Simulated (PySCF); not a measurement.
# ClFH₄Si₂: core binding energies at several levels of theory, part 3 of 4

PySCF 2.14.0. Atoms count from 0.

### 7 Core-electron binding energies: HF, X2C

The job: settings as JSON, then the geometry in Å.

```
{"job": {"kind": "xps", "xc": "HF"}, "charge": 0, "multiplicity": 1}
F     -1.824949    -1.297621    -0.693316
Si    -1.172367    -0.032532     0.103917
Si     1.150564    -0.081875    -0.184278
Cl     1.852760     1.584747     0.845049
H     -1.523159    -0.146828     1.548554
H     -1.740804     1.226811    -0.455934
H      1.546340     0.035063    -1.617106
H      1.771491    -1.305397     0.399352
```

With the program's defaults for keys left out, this is: delta-SCF UKS HF, pcX-2 on the ionised atom, pcseg-1 elsewhere, spin-free X2C.

The program printed:

```text
ground state, core basis on atom 0 (F), 119 functions
  cycle   1  E = -1141.56211564  |g| = 5.63e-01
  cycle   2  E = -1141.62872103  |g| = 3.45e-01
  cycle   3  E = -1141.64727391  |g| = 4.91e-02
  cycle   4  E = -1141.64817390  |g| = 1.36e-02
  cycle   5  E = -1141.64825899  |g| = 2.51e-03
  cycle   6  E = -1141.64826214  |g| = 5.81e-04
  cycle   7  E = -1141.64826238  |g| = 1.57e-04
  E(ground) = -1141.64826238 Eh
hole in F 1s of atom 0
  cycle   1  E = -1115.33626112  |g| = 2.56e+00
  cycle   2  E = -1116.01405929  |g| = 1.16e+00
  cycle   3  E = -1116.22910088  |g| = 7.61e-02
  cycle   4  E = -1116.23055705  |g| = 1.63e-02
  cycle   5  E = -1116.23074516  |g| = 5.93e-03
  cycle   6  E = -1116.23077356  |g| = 1.09e-03
  cycle   7  E = -1116.23077482  |g| = 4.20e-04
  E(ion) = -1116.23077482 Eh   <S^2> = 0.7608   hole on atom = 1.000   binding energy = 691.645 eV
ground state, core basis on atom 1 (Si), 130 functions
  cycle   1  E = -1141.66646448  |g| = 9.30e-02
  cycle   2  E = -1141.66699014  |g| = 3.94e-02
  cycle   3  E = -1141.66720561  |g| = 1.02e-02
  cycle   4  E = -1141.66722305  |g| = 7.84e-04
  cycle   5  E = -1141.66722341  |g| = 2.37e-04
  E(ground) = -1141.66722341 Eh
hole in Si 1s of atom 1
  cycle   1  E = -1072.67010136  |g| = 4.31e+00
  cycle   2  E = -1073.61777484  |g| = 1.00e+00
  cycle   3  E = -1073.71189482  |g| = 1.13e-01
  cycle   4  E = -1073.71492543  |g| = 5.14e-02
  cycle   5  E = -1073.71579884  |g| = 7.03e-03
  cycle   6  E = -1073.71584742  |g| = 2.71e-03
  cycle   7  E = -1073.71586099  |g| = 1.43e-03
  cycle   8  E = -1073.71586634  |g| = 6.25e-04
  cycle   9  E = -1073.71586743  |g| = 2.37e-04
  E(ion) = -1073.71586743 Eh   <S^2> = 0.7545   hole on atom = 1.000   binding energy = 1849.051 eV
hole in Si 2p of atom 1
  cycle   1  E = -1137.38528231  |g| = 1.20e+00
  cycle   2  E = -1137.67157389  |g| = 3.94e-01
  cycle   3  E = -1137.69878552  |g| = 5.48e-02
  cycle   4  E = -1137.69976977  |g| = 2.61e-02
  cycle   5  E = -1137.70007743  |g| = 6.53e-03
  cycle   6  E = -1137.70014152  |g| = 3.23e-03
  cycle   7  E = -1137.70016187  |g| = 1.50e-03
  cycle   8  E = -1137.70016699  |g| = 4.98e-04
  E(ion) = -1137.70016699 Eh   <S^2> = 0.7570   hole on atom = 1.002   binding energy = 107.949 eV
  2p3/2 = 107.732 eV   2p1/2 = 108.327 eV
ground state, core basis on atom 2 (Si), 130 functions
  cycle   1  E = -1141.66081548  |g| = 7.36e-02
  cycle   2  E = -1141.66104323  |g| = 7.85e-03
  cycle   3  E = -1141.66105674  |g| = 3.01e-03
  cycle   4  E = -1141.66105893  |g| = 1.02e-03
  cycle   5  E = -1141.66105933  |g| = 3.18e-04
  E(ground) = -1141.66105933 Eh
hole in Si 1s of atom 2
  cycle   1  E = -1072.66495536  |g| = 4.32e+00
  cycle   2  E = -1073.59469747  |g| = 1.04e+00
  cycle   3  E = -1073.71675650  |g| = 1.20e-01
  cycle   4  E = -1073.72262669  |g| = 3.35e-02
  cycle   5  E = -1073.72326855  |g| = 6.37e-03
  cycle   6  E = -1073.72331865  |g| = 3.48e-03
  cycle   7  E = -1073.72333392  |g| = 1.86e-03
  cycle   8  E = -1073.72334387  |g| = 8.79e-04
  cycle   9  E = -1073.72334673  |g| = 3.32e-04
  E(ion) = -1073.72334673 Eh   <S^2> = 0.7552   hole on atom = 1.000   binding energy = 1848.679 eV
hole in Si 2p of atom 2
  cycle   1  E = -1137.37852731  |g| = 1.20e+00
  cycle   2  E = -1137.65803183  |g| = 4.31e-01
  cycle   3  E = -1137.70303421  |g| = 4.77e-02
  cycle   4  E = -1137.70440944  |g| = 1.79e-02
  cycle   5  E = -1137.70469662  |g| = 7.09e-03
  cycle   6  E = -1137.70479602  |g| = 4.55e-03
  cycle   7  E = -1137.70484363  |g| = 2.39e-03
  cycle   8  E = -1137.70486423  |g| = 7.81e-04
  cycle   9  E = -1137.70486620  |g| = 2.20e-04
  E(ion) = -1137.70486620 Eh   <S^2> = 0.7646   hole on atom = 1.002   binding energy = 107.653 eV
  2p3/2 = 107.436 eV   2p1/2 = 108.030 eV
ground state, core basis on atom 3 (Cl), 130 functions
  cycle   1  E = -1141.77634973  |g| = 1.15e-01
  cycle   2  E = -1141.77653986  |g| = 9.36e-03
  cycle   3  E = -1141.77654941  |g| = 2.27e-03
  cycle   4  E = -1141.77655072  |g| = 6.60e-04
  cycle   5  E = -1141.77655102  |g| = 2.06e-04
  E(ground) = -1141.77655102 Eh
hole in Cl 1s of atom 3
  cycle   1  E = -1036.56512861  |g| = 5.42e+00
  cycle   2  E = -1037.66970001  |g| = 1.14e+00
  cycle   3  E = -1037.78342997  |g| = 1.02e-01
  cycle   4  E = -1037.78524959  |g| = 1.25e-02
  cycle   5  E = -1037.78531059  |g| = 3.62e-03
  cycle   6  E = -1037.78531959  |g| = 1.68e-03
  cycle   7  E = -1037.78532186  |g| = 5.58e-04
  cycle   8  E = -1037.78532229  |g| = 1.86e-04
  E(ion) = -1037.78532229 Eh   <S^2> = 0.7527   hole on atom = 1.000   binding energy = 2829.745 eV
hole in Cl 2p of atom 3
  cycle   1  E = -1133.74611364  |g| = 1.63e+00
  cycle   2  E = -1134.15211816  |g| = 5.55e-01
  cycle   3  E = -1134.19791066  |g| = 2.73e-02
  cycle   4  E = -1134.19836826  |g| = 9.27e-03
  cycle   5  E = -1134.19845147  |g| = 4.66e-03
  cycle   6  E = -1134.19847344  |g| = 2.08e-03
  cycle   7  E = -1134.19847929  |g| = 6.56e-04
  cycle   8  E = -1134.19848004  |g| = 2.75e-04
  E(ion) = -1134.19848004 Eh   <S^2> = 0.7584   hole on atom = 1.001   binding energy = 206.210 eV
  2p3/2 = 205.656 eV   2p1/2 = 207.262 eV
```

Wall time 25 s (1 thread of Arm Neoverse N1, shared host); peak memory 0.47 GiB.

Binding energies by hole, beside the orbital energy of the ground state; the difference holds orbital relaxation and, for a density functional, its self-interaction error:

```
       hole  stands for                    environment  ΔSCF (eV; 2p as the shell's mean)  −ε (eV)   ⟨S²⟩
  F1s on F0          F0          fluorine bonded to Si                             691.65    716.0  0.761
Si1s on Si1         Si1   silicon bonded to F, Si, 2 H                            1849.05   1877.5  0.755
Si2p on Si1         Si1   silicon bonded to F, Si, 2 H                             107.93    116.5  0.757
Si1s on Si2         Si2  silicon bonded to Cl, Si, 2 H                            1848.68   1877.5  0.755
Si2p on Si2         Si2  silicon bonded to Cl, Si, 2 H                             107.63    116.5  0.765
Cl1s on Cl3         Cl3          chlorine bonded to Si                            2829.75   2863.0  0.753
Cl2p on Cl3         Cl3          chlorine bonded to Si                             206.19    218.5  0.758
```

With the spin-orbit splitting: Si1 2p3/2 107.73, 2p1/2 108.33 eV; Si2 2p3/2 107.44, 2p1/2 108.03 eV; Cl3 2p3/2 205.66, 2p1/2 207.26 eV. The table gives each 2p level as the mean over the whole 2p shell (two parts 2p3/2, one part 2p1/2), which differs a little from the single hole in the log.

### 8 Core-electron binding energies: SCAN, X2C

Same as in step 7 but for these lines:

```diff
@@ -1,2 +1,2 @@
-{"job": {"kind": "xps", "xc": "HF"}, "charge": 0, "multiplicity": 1}
+{"job": {"kind": "xps", "basis": "pcX-1"}, "charge": 0, "multiplicity": 1}
 F     -1.824949    -1.297621    -0.693316
```

Method: delta-SCF UKS SCAN, pcX-1 on the ionised atom, pcseg-1 elsewhere, spin-free X2C.

The program printed:

```text
ground state, core basis on atom 0 (F), 98 functions
  cycle   1  E = -1143.85965504  |g| = 6.45e-01
  cycle   2  E = -1143.66726711  |g| = 1.29e+00
  cycle   3  E = -1143.92520566  |g| = 8.31e-02
  cycle   4  E = -1143.92650743  |g| = 4.47e-02
  cycle   5  E = -1143.92708309  |g| = 9.79e-03
  cycle   6  E = -1143.92710547  |g| = 2.67e-03
  cycle   7  E = -1143.92710424  |g| = 4.78e-04
  E(ground) = -1143.99137609 Eh
hole in F 1s of atom 0
  cycle   1  E = -1117.58692733  |g| = 2.57e+00
  cycle   2  E = -1117.30070747  |g| = 2.16e+00
  cycle   3  E = -1118.35589791  |g| = 4.22e-01
  cycle   4  E = -1118.39198952  |g| = 3.12e-01
  cycle   5  E = -1118.46458876  |g| = 5.90e-02
  cycle   6  E = -1118.46667330  |g| = 2.21e-02
  cycle   7  E = -1118.46701546  |g| = 2.68e-03
  cycle   8  E = -1118.46701959  |g| = 6.76e-04
  cycle   9  E = -1118.46701972  |g| = 1.75e-04
  E(ion) = -1118.53642956 Eh   <S^2> = 0.7562   hole on atom = 1.000   binding energy = 692.664 eV
ground state, core basis on atom 1 (Si), 110 functions
  cycle   1  E = -1144.02629277  |g| = 1.83e-01
  cycle   2  E = -1144.02633970  |g| = 4.10e-02
  cycle   3  E = -1144.02622661  |g| = 4.13e-02
  cycle   4  E = -1144.02645809  |g| = 1.17e-02
  cycle   5  E = -1144.02647710  |g| = 5.98e-04
  cycle   6  E = -1144.02647830  |g| = 1.07e-04
  E(ground) = -1144.04609520 Eh
hole in Si 1s of atom 1
  cycle   1  E = -1075.04784135  |g| = 4.35e+00
  cycle   2  E = -1073.49823207  |g| = 2.43e+00
  cycle   3  E = -1071.29023957  |g| = 2.20e+00
  cycle   4  E = -1075.70621480  |g| = 9.55e-01
  cycle   5  E = -1076.06902427  |g| = 3.10e-01
  cycle   6  E = -1076.10048932  |g| = 4.76e-02
  cycle   7  E = -1076.10208153  |g| = 1.90e-02
  cycle   8  E = -1076.10220421  |g| = 7.19e-03
  cycle   9  E = -1076.10223706  |g| = 1.91e-03
  cycle  10  E = -1076.10224058  |g| = 5.45e-04
  cycle  11  E = -1076.10223969  |g| = 1.18e-04
  E(ion) = -1076.13079936 Eh   <S^2> = 0.7523   hole on atom = 1.000   binding energy = 1848.069 eV
hole in Si 2p of atom 1
  cycle   1  E = -1139.70536537  |g| = 1.22e+00
  cycle   2  E = -1138.03196523  |g| = 1.55e+00
  cycle   3  E = -1139.70301092  |g| = 6.43e-01
  cycle   4  E = -1140.00238103  |g| = 1.83e-01
  cycle   5  E = -1140.00870022  |g| = 2.04e-01
  cycle   6  E = -1140.02299625  |g| = 2.10e-02
  cycle   7  E = -1140.02320724  |g| = 1.02e-02
  cycle   8  E = -1140.02328462  |g| = 2.26e-03
  cycle   9  E = -1140.02328662  |g| = 6.87e-04
  cycle  10  E = -1140.02328780  |g| = 1.72e-04
  E(ion) = -1140.05447717 Eh   <S^2> = 0.7513   hole on atom = 1.002   binding energy = 108.617 eV
  2p3/2 = 108.340 eV   2p1/2 = 108.965 eV
ground state, core basis on atom 2 (Si), 110 functions
  cycle   1  E = -1144.02467481  |g| = 1.83e-01
  cycle   2  E = -1144.02455969  |g| = 5.88e-02
  cycle   3  E = -1144.02427927  |g| = 7.39e-02
  cycle   4  E = -1144.02520447  |g| = 9.74e-03
  cycle   5  E = -1144.02522687  |g| = 1.89e-03
  cycle   6  E = -1144.02522851  |g| = 1.40e-04
  E(ground) = -1144.04482384 Eh
hole in Si 1s of atom 2
  cycle   1  E = -1075.05083517  |g| = 4.35e+00
  cycle   2  E = -1075.03352381  |g| = 2.17e+00
  cycle   3  E = -1075.58688268  |g| = 8.86e-01
  cycle   4  E = -1076.04181725  |g| = 3.52e-01
  cycle   5  E = -1076.11002528  |g| = 1.14e-01
  cycle   6  E = -1076.11420545  |g| = 5.73e-02
  cycle   7  E = -1076.11524115  |g| = 1.70e-02
  cycle   8  E = -1076.11542069  |g| = 3.21e-03
  cycle   9  E = -1076.11542841  |g| = 8.75e-04
  cycle  10  E = -1076.11542818  |g| = 2.14e-04
  E(ion) = -1076.14130654 Eh   <S^2> = 0.7525   hole on atom = 1.000   binding energy = 1847.749 eV
hole in Si 2p of atom 2
  cycle   1  E = -1139.70665074  |g| = 1.23e+00
  cycle   2  E = -1139.45152416  |g| = 1.19e+00
  cycle   3  E = -1139.94913097  |g| = 3.55e-01
  cycle   4  E = -1140.02874972  |g| = 1.04e-01
  cycle   5  E = -1140.03388106  |g| = 4.72e-02
  cycle   6  E = -1140.03475345  |g| = 1.49e-02
  cycle   7  E = -1140.03484843  |g| = 3.68e-03
  cycle   8  E = -1140.03485597  |g| = 8.32e-04
  cycle   9  E = -1140.03485557  |g| = 1.76e-04
  E(ion) = -1140.06380497 Eh   <S^2> = 0.7520   hole on atom = 1.002   binding energy = 108.329 eV
  2p3/2 = 108.051 eV   2p1/2 = 108.677 eV
ground state, core basis on atom 3 (Cl), 110 functions
  cycle   1  E = -1144.11000448  |g| = 3.14e-01
  cycle   2  E = -1144.10995229  |g| = 4.60e-02
  cycle   3  E = -1144.10964041  |g| = 5.67e-02
  cycle   4  E = -1144.11058209  |g| = 7.59e-03
  cycle   5  E = -1144.11058582  |g| = 3.12e-03
  cycle   6  E = -1144.11059076  |g| = 7.50e-04
  cycle   7  E = -1144.11059335  |g| = 1.22e-04
  E(ground) = -1144.15627344 Eh
hole in Cl 1s of atom 3
  cycle   1  E = -1038.90216408  |g| = 5.47e+00
  cycle   2  E = -1039.54037606  |g| = 2.06e+00
  cycle   3  E = -1039.98150595  |g| = 6.30e-01
  cycle   4  E = -1040.11278843  |g| = 2.97e-01
  cycle   5  E = -1040.13996379  |g| = 1.37e-01
  cycle   6  E = -1040.14610732  |g| = 1.88e-02
  cycle   7  E = -1040.14623290  |g| = 6.63e-03
  cycle   8  E = -1040.14626774  |g| = 1.60e-03
  cycle   9  E = -1040.14626887  |g| = 3.75e-04
  E(ion) = -1040.20006195 Eh   <S^2> = 0.7521   hole on atom = 1.000   binding energy = 2828.793 eV
hole in Cl 2p of atom 3
  cycle   1  E = -1136.03722897  |g| = 1.70e+00
  cycle   2  E = -1136.15163196  |g| = 1.15e+00
  cycle   3  E = -1136.47833847  |g| = 2.04e-01
  cycle   4  E = -1136.48812593  |g| = 1.77e-01
  cycle   5  E = -1136.49834612  |g| = 3.73e-02
  cycle   6  E = -1136.49900033  |g| = 4.93e-03
  cycle   7  E = -1136.49901877  |g| = 1.51e-03
  cycle   8  E = -1136.49902209  |g| = 3.85e-04
  E(ion) = -1136.55367628 Eh   <S^2> = 0.7516   hole on atom = 1.001   binding energy = 206.877 eV
  2p3/2 = 206.282 eV   2p1/2 = 207.924 eV
```

It took 24 s on 1 thread of Arm Neoverse N1, shared host; peak memory 0.47 GiB.

The holes in one table. −ε is the ground-state orbital energy:

```
       hole  stands for                    environment  ΔSCF (eV; 2p as the shell's mean)  −ε (eV)   ⟨S²⟩
  F1s on F0          F0          fluorine bonded to Si                             692.66    666.2  0.756
Si1s on Si1         Si1   silicon bonded to F, Si, 2 H                            1848.07   1794.8  0.752
Si2p on Si1         Si1   silicon bonded to F, Si, 2 H                             108.55     97.6  0.751
Si1s on Si2         Si2  silicon bonded to Cl, Si, 2 H                            1847.75   1794.7  0.753
Si2p on Si2         Si2  silicon bonded to Cl, Si, 2 H                             108.26     97.5  0.752
Cl1s on Cl3         Cl3          chlorine bonded to Si                            2828.79   2763.9  0.752
Cl2p on Cl3         Cl3          chlorine bonded to Si                             206.83    193.7  0.752
```

With the spin-orbit splitting: Si1 2p3/2 108.34, 2p1/2 108.97 eV; Si2 2p3/2 108.05, 2p1/2 108.68 eV; Cl3 2p3/2 206.28, 2p1/2 207.92 eV. The table gives each 2p level as the mean over the whole 2p shell (two parts 2p3/2, one part 2p1/2), which differs a little from the single hole in the log.

(Part 3 of 4 ends here.)
